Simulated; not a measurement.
Predict the output of the script below (the DFT code, driven from Python).

The script, `run_bde.py`:
```python
"""X-H bond energies of CH5BFP without relaxation."""

import dft as az


def energy_of(molecule, charge=0, unpaired=0):
    calc = (
        molecule.calculation()
        .basis(gaussian="def2-SVPD")
        .functional("r2scan0")
    )
    if charge:
        calc = calc.charge(charge)
    if unpaired:
        calc = calc.spin("collinear", total=unpaired)
    return calc.run().report["free_energy_ev"]

def without(molecule, index):
    rest = az.Crystal.molecule()
    for i, site in enumerate(molecule.cartesian_sites):
        if i != index:
            rest = rest.atom(site.symbol, site.position_ang)
    return rest

geometry = (
    az.Crystal.molecule()
    .atom("F", (-0.994, 0.8377, -1.1954))
    .atom("C", (0.1258, 1.002, -0.4864))
    .atom("B", (0.6792, -0.435, -0.1765))
    .atom("P", (-0.2192, -1.6716, 0.9143))
    .atom("H", (0.8707, 1.5715, -1.0993))
    .atom("H", (-0.0743, 1.5601, 0.461))
    .atom("H", (1.8107, -0.7376, -0.5519))
    .atom("H", (-1.4808, -1.4988, 0.1503))
    .atom("H", (-0.6296, -0.6748, 1.9668))
)

whole = energy_of(geometry, 0)
hydrogen = energy_of(az.Crystal.molecule().atom("H", (0, 0, 0)), 0, 1)
print(f"E(molecule) = {whole:.5f} eV, E(H) = {hydrogen:.5f} eV")
for index in [5, 6, 8]:
    radical = energy_of(without(geometry, index), 0, 1)
    print(f"H{index}: homolysis {23.060548 * (radical + hydrogen - whole):.1f} kcal/mol")
```

```console
$ python run_bde.py
E(molecule) = -13789.23526 eV, E(H) = -13.58464 eV
H5: homolysis 101.2 kcal/mol
H6: homolysis 102.2 kcal/mol
H8: homolysis 73.4 kcal/mol
```

Caveats:
- Total energies depend on the basis set; only differences at equal settings carry meaning.
- The geometry is a force-field or estimated start, not a minimum of this method, and the basis set is short of its limit. All parts are taken at fixed geometry, without zero-point energy.
- Wall time of the script: 86 s on 1 thread of Arm Neoverse N1, with other jobs on the host, peak memory 0.38 GiB.
